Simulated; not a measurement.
# ZrTi3O8: further runs on a relaxed guess

The task, for ZrTi3O8: locate the band edges and the effective masses and repeat the electronic structure at other levels of theory.

Method: DFT PBE, scalar-relativistic, plane waves, PAW, unless a step names another level.

1 further run of the same task is left out (it didn't finish).

### Step 1. The structure to begin with

The structure is monoclinic, space group C2 (No. 5). The conventional cell has a = 5.478 Å, b = 5.479 Å, c = 9.937 Å, α = 90.00°, β = 90.08°, γ = 90.00°. Zr (site symmetry 2) is surrounded by 6 O at 2.03 to 2.21 Å. Around Ti (site symmetry 1) lie 6 O at 1.85 to 2.11 Å. Around Ti (site symmetry 2) lie 6 O at 1.93 to 2.01 Å. O (site symmetry 1) has 2 Ti at 1.85 to 2.11 Å and 1 Zr at 2.21 Å as nearest neighbours. O (site symmetry 1) has 3 Ti at 1.97 to 1.98 Å as nearest neighbours. Around O (site symmetry 1) lie 1 Ti at 2.02 Å and 2 Zr at 2.03 Å. Around O (site symmetry 1) lie 3 Ti at 1.93 to 2.01 Å.

Cell or atoms stand a little off a more symmetric structure (P-4m2 at a tolerance of 0.3 Å), so results at this geometry aren't those of that ideal crystal.

Structure file:

```cif
data_structure
_symmetry_space_group_name_H-M 'P 1'
_symmetry_Int_Tables_number 1
_cell_length_a 3.8737
_cell_length_b 3.8737
_cell_length_c 9.9365
_cell_angle_alpha 90.055
_cell_angle_beta 90.055
_cell_angle_gamma 90.015
_cell_volume 149.10
loop_
_atom_site_label
_atom_site_type_symbol
_atom_site_fract_x
_atom_site_fract_y
_atom_site_fract_z
_atom_site_occupancy
Zr1 Zr 0.37274 0.62726 0.00000 1
Ti1 Ti 0.37332 0.09532 0.73571 1
Ti2 Ti 0.90468 0.62668 0.26429 1
Ti3 Ti 0.86308 0.13692 0.50000 1
O1 O 0.37315 0.62934 0.77782 1
O2 O 0.87422 0.12743 0.30094 1
O3 O 0.87268 0.62801 0.06172 1
O4 O 0.37353 0.12307 0.53799 1
O5 O 0.37199 0.12732 0.93828 1
O6 O 0.87693 0.62647 0.46201 1
O7 O 0.37066 0.62685 0.22218 1
O8 O 0.87257 0.12578 0.69906 1
```

It is the end of an earlier relaxation with the same method, from a generated guess; it needn't be the stable form of this composition. At a tolerance of 0.02 Å it has space group C2 (No. 5); it has 12.43 Å³/atom, an uncorrected energy of -3.12 eV/atom over the elements and, on its mesh, gap 2.24 eV.

### Step 2. Seeking the band edges over the whole zone

File input.yaml:

```yaml
crystal:
  lattice:
    - [2.7387578493, -2.7394700935, -0.0010919628]
    - [2.7387578493, 2.7394700935, -0.0010919628]
    - [-0.0096338062, 0.0, 9.9365148165]
  atoms:
    - { symbol: Zr, position: [0.3727419078, 0.6272580922, 0.0] }
    - { symbol: Ti, position: [0.373316244, 0.0953244212, 0.7357103223] }
    - { symbol: Ti, position: [0.9046755788, 0.626683756, 0.2642896777] }
    - { symbol: Ti, position: [0.8630782245, 0.1369217755, 0.5] }
    - { symbol: O, position: [0.373151824, 0.6293409688, 0.7778228579] }
    - { symbol: O, position: [0.8742169367, 0.1274302796, 0.3009359139] }
    - { symbol: O, position: [0.8726771223, 0.6280086463, 0.0617236345] }
    - { symbol: O, position: [0.3735317566, 0.1230732574, 0.5379919606] }
    - { symbol: O, position: [0.3719913537, 0.1273228777, 0.9382763655] }
    - { symbol: O, position: [0.8769267426, 0.6264682434, 0.4620080394] }
    - { symbol: O, position: [0.3706590312, 0.626848176, 0.2221771421] }
    - { symbol: O, position: [0.8725697204, 0.1257830633, 0.6990640861] }
basis:
  ecutwfc: 420
kpoints:
  mp_grid: { grid: [8, 8, 4] }
  band_path: { path: [VBM, CBM], npoints: 2 }
hamiltonian:
  xc: pbe
scf:
  occupations: { method: gaussian, width: 0.02 }
output:
  forces: false
  stress: false
  eigenvalues: true
checkpoint:
  read: start.run
  write: ck
  compress: false
  write_wavefunctions: false
  write_every: 100000
```

Run with:

```console
dft run input.yaml --threads 4 --pin off --max-ram 8192MiB --backend cpu --events-out ev --progress --plain --runs-dir out
```

The log of the run, cut to the lines that bear on the results:

```text
Warning: checkpoint.read: basis.xc_grid differs: saved 2, current 1 (points along each axis for each point of the dense box; where the key is left out runs that use forces, runs that use the stress, dielectric runs by a finite field, finite-displacement phonons, runs of [...]
Warning: RAYON_NUM_THREADS=4 ignored (pool sized by the plan → 4); use --threads N
[...]
Pseudopotentials: kind: paw
Pseudopotential: Zr, paw, valence charge 12, recommended cutoff 420 eV (normal), Zr.paw
Pseudopotential: Ti, paw, valence charge 12, recommended cutoff 420 eV (normal), Ti.paw
Pseudopotential: O, paw, valence charge 6, recommended cutoff 420 eV (normal), O.paw
Functional definition: PBE
[...]
Crystal: 12 atoms, lattice volume = 149.102 Å³
Basis set: ecut = 420 eV, 2949 PW (Γ)
[...]
SCF iter   2: F=-16240.056008 eV  HF=-16240.056008 eV  |F-HF|=1.11e-8  |Δ(HF+E_count)|=   1.58e-8  Δρ=7.77e-6  dr2=4.19e-8  ethr=1.04e-10  ⟨swp⟩=2.8  Hψ=13281  notcnv=0
[...]
NSCF: frozen V_eff on 68 k-points
NSCF: frozen V_eff on 68 k-points
NSCF: frozen V_eff on 68 k-points
NSCF: frozen V_eff on 68 k-points
NSCF: frozen V_eff on 63 k-points
NSCF: frozen V_eff on 13 k-points
NSCF: frozen V_eff on 23 k-points
NSCF: frozen V_eff on 17 k-points
NSCF: frozen V_eff on 16 k-points
NSCF: frozen V_eff on 7 k-points
NSCF: frozen V_eff on 14 k-points
NSCF: frozen V_eff on 14 k-points
NSCF: frozen V_eff on 8 k-points
NSCF: frozen V_eff on 6 k-points
NSCF: frozen V_eff on 9 k-points
NSCF: frozen V_eff on 7 k-points
NSCF: frozen V_eff on 8 k-points
NSCF: frozen V_eff on 3 k-points
NSCF: frozen V_eff on 3 k-points
SCF converged after 2 iterations
Free energy (F): -16240.056008 eV
[...]
E sigma→0 (E₀):  -16240.056008 eV
Fermi energy:    8.104408 eV
[...]
--- Band table (eV; the first three rows and the last of 78) ---
[...]
```

Wall time 30 s (4 threads of Intel Xeon 6975P-C (Granite Rapids), shared host); peak memory 0.86 GiB.

start.run is the saved state of the run that this one goes on from.

### Step 3. Eigenvalues a small step from each edge

Changes to input.yaml since step 2:

```diff
@@ -22,3 +22,2 @@
   mp_grid: { grid: [8, 8, 4] }
-  band_path: { path: [VBM, CBM], npoints: 2 }
 hamiltonian:
@@ -31,2 +30,35 @@
   eigenvalues: true
+  eigenstates:
+    kpoints:
+      - [0.46875, -0.46875, 0.0]
+      - [0.477467737, -0.460032263, -3.0665e-05]
+      - [0.460032263, -0.477467737, 3.0665e-05]
+      - [0.460029996, -0.460029996, 0.0]
+      - [0.477470004, -0.477470004, 0.0]
+      - [0.468746524, -0.468753476, 0.031628909]
+      - [0.468753476, -0.468746524, -0.031628909]
+      - [0.468748397, -0.456419655, -2.1684e-05]
+      - [0.468751603, -0.481080345, 2.1684e-05]
+      - [0.474911913, -0.462588087, 0.022343332]
+      - [0.462588087, -0.474911913, -0.022343332]
+      - [0.462581568, -0.462586484, 0.022365016]
+      - [0.474918432, -0.474913516, -0.022365016]
+      - [0.468746684, -0.458684322, 0.018243254]
+      - [0.468753316, -0.478815678, -0.018243254]
+      - [0.0, 0.0, 0.0]
+      - [0.008717737, 0.008717737, -3.0665e-05]
+      - [-0.008717737, -0.008717737, 3.0665e-05]
+      - [-0.008720004, 0.008720004, 0.0]
+      - [0.008720004, -0.008720004, 0.0]
+      - [-3.476e-06, -3.476e-06, 0.031628909]
+      - [3.476e-06, 3.476e-06, -0.031628909]
+      - [-1.603e-06, 0.012330345, -2.1684e-05]
+      - [1.603e-06, -0.012330345, 2.1684e-05]
+      - [0.006161913, 0.006161913, 0.022343332]
+      - [-0.006161913, -0.006161913, -0.022343332]
+      - [-0.006168432, 0.006163516, 0.022365016]
+      - [0.006168432, -0.006163516, -0.022365016]
+      - [-3.316e-06, 0.010065678, 0.018243254]
+      - [3.316e-06, -0.010065678, -0.018243254]
+    e_range: [-3.733161, 3.733161]
 checkpoint:
```

Run with:

```console
dft run input.yaml --threads 4 --pin off --max-ram 8192MiB --backend cpu --events-out ev --progress --plain --runs-dir out
```

The log of the run:

```text
Warning: checkpoint.read: basis.xc_grid differs: saved 2, current 1 (points along each axis for each point of the dense box; where the key is left out runs that use forces, runs that use the stress, dielectric runs by a finite field, finite-displacement phonons, runs of phonons.displacement_patterns under a GGA or a meta-GGA, phonons by method: dfpt, dielectric runs by the response, runs on support functions, runs on PAW files under a meta-GGA or a hybrid on one, runs at kind: all_electron or under a hybrid on a GGA, runs under a text's formulas of a gradient, and runs on PAW files that evaluate rPW86 or Becke's exchange or LYP's correlation can take a finer level, which can go by the root key accuracy; a number is taken as typed: the saved number, typed, holds this deck to the state's level, where the deck is accepted there); the SCF iterates at this deck's level from the saved density; a trajectory continued from that state goes on on another energy surface; basis.xc_grid: 2, typed and accepted, keeps it on the saved one
Warning: RAYON_NUM_THREADS=4 ignored (pool sized by the plan → 4); use --threads N
Engine: dft, x86_64-unknown-linux-gnu
[... 5 set-up lines as earlier in the session ...]
  parameter kappa = 0.804
  parameter beta = 0.06672455060314922
  exchange = pbe_x(kappa = kappa, mu = beta*pi^2/3)
  correlation = pbe_c(beta = beta)
Crystal: 12 atoms, lattice volume = 149.102 Å³
Basis set: ecut = 420 eV, 2949 PW (Γ)
Bands: 60, of which v1, the nominal top of the filled ones, is band 48 counted from 1 (47 counted from 0)
Symmetry: 2 space group operations
Space group: C2 (ITA 5), of the structure as read, at distance tolerance 5.3e-5 Å
k-points: 78 of 256 (time reversal used)
Non-local potential: Zr, projectors of the file, l = 0: 3, l = 1: 2, l = 2: 2, l = 3: 2
Non-local potential: Ti, projectors of the file, l = 0: 3, l = 1: 2, l = 2: 3, l = 3: 1
Non-local potential: O, projectors of the file, l = 0: 2, l = 1: 2, l = 2: 1
PAW form: soft (Blöchl's): semilocal exchange-correlation on the pseudo side does not see the compensation charge
PAW one-centre angular grid: Zr, 590 points (default); XC on 64 Gauss nodes
PAW one-centre angular grid: Ti, 590 points (default); XC on 64 Gauss nodes
PAW one-centre angular grid: O, 110 points (default); XC on 64 Gauss nodes
Initial density: read from a saved state, or passed on in memory by an earlier SCF of this step, an earlier step, the calling program or the single point that the run made first
Initial wavefunctions: pseudopotential atomic-orbital guess
Functional: x = pbe(κ = 0.804, μ = 0.2195149727645171), c = pbe(β = 0.06672455060314922)
iter 1 solved again at ethr=1.31e-8 eV; its pass at ethr=3.10e-3 eV (dr2=1.25e-5 eV) is discarded
SCF iter   1: F=—  HF=-16240.056008 eV  |F-HF|=—  |Δ(HF+E_count)|=         —  Δρ=1.48e-5  dr2=2.04e-7  ethr=1.31e-8  ⟨swp⟩=4.0  Hψ=32716  notcnv=0
preconditioner: auto → Resta (q_TF=auto, 2.535 Å⁻¹)  ε∞=5.9  [insulator: Δε(μ)=2.236 eV  Ē_g=11.502 eV  σ=0.020 eV  W_gap=1.00  n_scr=48 (ndim 8)  ℏωp=25.4 eV  f_vac=0.114  D(μ)=0.00/eV (n_scr^D=0)  ε∞_Penn≈5.9]
SCF iter   2: F=-16240.056008 eV  HF=-16240.056008 eV  |F-HF|=1.11e-8  |Δ(HF+E_count)|=   1.58e-8  Δρ=7.77e-6  dr2=4.19e-8  ethr=1.04e-10  ⟨swp⟩=2.8  Hψ=13281  notcnv=0
SCF 1 converged in 2 iterations: F = -16240.056008 eV  dr2 = 4.19e-8
NSCF: frozen V_eff on 30 k-points
SCF converged after 2 iterations
Free energy (F): -16240.056008 eV
Harris-Foulkes:  -16240.056008 eV  (|F-HF|=1.11e-8)
Internal energy: -16240.056008 eV  (E = F + TS)
E sigma→0 (E₀):  -16240.056008 eV
Fermi energy:    8.104408 eV
--- Per-component energies (eV) ---
  E_band       = -877.086920
  E_kinetic    = 2552.589522
  E_local      = -7240.854598  (includes V_loc(G=0)·N_el)
  E_nonlocal   = 466.356458
  E_hartree    = 2761.835330
  E_xc         = -1048.904523
  E_vxc        = -1315.722744  (∫ρ·V_xc dr)
  E_paw        = -7351.461529  (= ΣΔE_a)
  E_vpaw       = -863.147220  (= ΣTr[D̂ρ^β])
  E_aug_tail   = 0.020143  (compensation charges beyond the density's cutoff)
  E_ewald      = -6379.636810
  E_smearing   = -0.000000  (= −TS)
  E_closure    = -0.000000  (closes the sum)
  Σ components = -16240.056008   (vs F -16240.056008, Δ=0.00e0)
--- Band table (eV; the first three rows and the last of 78) ---
  k-point 0: bands = ["-49.4688", "-49.3560", "-49.3521", "-40.3457", "-25.8455", "-25.7000", "-25.6999", "-25.6671", "-25.5771", "-25.5636", "-25.5613", "-25.5527", "-25.5521", "-18.5899", "-18.4976", "-18.4970", "-10.4194", "-9.9088", "-9.8893", "-9.5568", "-9.5024", "-9.2629", "-9.1962", "-8.9597", "2.9980", "3.2737", "3.3059", "3.3216", "3.3935", "3.4122", "3.5013", "3.7807", "4.9919", "4.9927", "5.0085", "5.0233", "5.1406", "5.4919", "5.7516", "5.8564", "5.8680", "6.0984", "6.1408", "6.1489", "6.4470", "6.4507", "6.7460", "6.7666", "9.2223", "9.5780", "9.7211", "10.6454", "10.6509", "10.8162", "10.8196", "10.9677", "10.9955", "11.1908", "11.6275", "11.8462"]
  k-point 1: bands = ["-49.4688", "-49.3560", "-49.3521", "-40.3457", "-25.8450", "-25.7000", "-25.7000", "-25.6685", "-25.5764", "-25.5636", "-25.5612", "-25.5527", "-25.5521", "-18.5899", "-18.4976", "-18.4970", "-10.3816", "-10.0768", "-9.7441", "-9.5703", "-9.4933", "-9.3008", "-9.1491", "-8.9793", "3.0327", "3.2652", "3.3104", "3.3254", "3.3827", "3.4097", "3.5051", "3.7098", "4.9772", "4.9795", "5.0329", "5.0446", "5.2415", "5.5004", "5.7478", "5.8662", "5.8778", "6.0219", "6.0929", "6.1003", "6.5044", "6.5057", "6.7264", "6.7468", "9.2252", "9.5657", "9.7314", "10.6396", "10.6553", "10.7954", "10.8327", "10.9666", "10.9988", "11.1890", "11.6188", "11.8200"]
  k-point 2: bands = ["-49.4688", "-49.3560", "-49.3521", "-40.3457", "-25.8446", "-25.7000", "-25.7000", "-25.6698", "-25.5756", "-25.5636", "-25.5610", "-25.5527", "-25.5521", "-18.5899", "-18.4976", "-18.4970", "-10.3115", "-10.1974", "-9.6680", "-9.5940", "-9.4813", "-9.3300", "-9.1042", "-9.0088", "3.0766", "3.2493", "3.3169", "3.3300", "3.3715", "3.4062", "3.5143", "3.6336", "4.9685", "4.9717", "5.0475", "5.0585", "5.4095", "5.4469", "5.7730", "5.8781", "5.8924", "5.9126", "6.0475", "6.0557", "6.5607", "6.5642", "6.6962", "6.7179", "9.2283", "9.5546", "9.7405", "10.6357", "10.6579", "10.7824", "10.8385", "10.9621", "11.0050", "11.1871", "11.6147", "11.7931"]
  k-point 77: bands = ["-49.4622", "-49.3531", "-49.3531", "-40.3291", "-25.8569", "-25.8166", "-25.8133", "-25.6443", "-25.6163", "-25.6147", "-25.5846", "-25.5844", "-25.5319", "-18.8736", "-18.8735", "-18.5129", "-9.2577", "-9.1959", "-9.1923", "-8.9358", "-8.9136", "-8.7370", "-8.7310", "-8.5858", "2.7402", "2.7608", "2.8064", "2.8396", "2.9232", "3.1475", "3.1500", "3.2352", "3.2814", "3.3782", "3.5063", "3.5068", "3.9914", "4.1874", "4.1982", "4.6173", "5.3417", "5.3500", "5.4165", "5.7435", "6.1017", "6.7681", "6.8418", "6.8674", "10.3733", "10.4086", "10.5170", "10.5503", "10.5785", "10.7033", "11.3154", "11.3174", "11.5804", "11.9879", "11.9926", "13.4000"]
```

It took 8.9 s on 4 threads of Intel Xeon 6975P-C (Granite Rapids), shared host; peak memory 0.85 GiB.

The search puts the valence top at k = (0.469, -0.469, 0.000) and the conduction bottom at (0.000, 0.000, 0.000), 2.23 eV apart.

Effective masses from the curvature, by central differences over 0.02 1/Å, in electron masses along Cartesian directions (n/a: flat, of the wrong sign, or not an extremum):

```csv
carrier,band,x,y,z,[110],[101],[011],[111]
hole,48,5.89,3.97,1.44,4.80,5.91,2.13,5.12
electron,49,0.59,0.57,25.84,0.58,1.21,1.12,0.88
```

(Continued in part 2 of 3.)
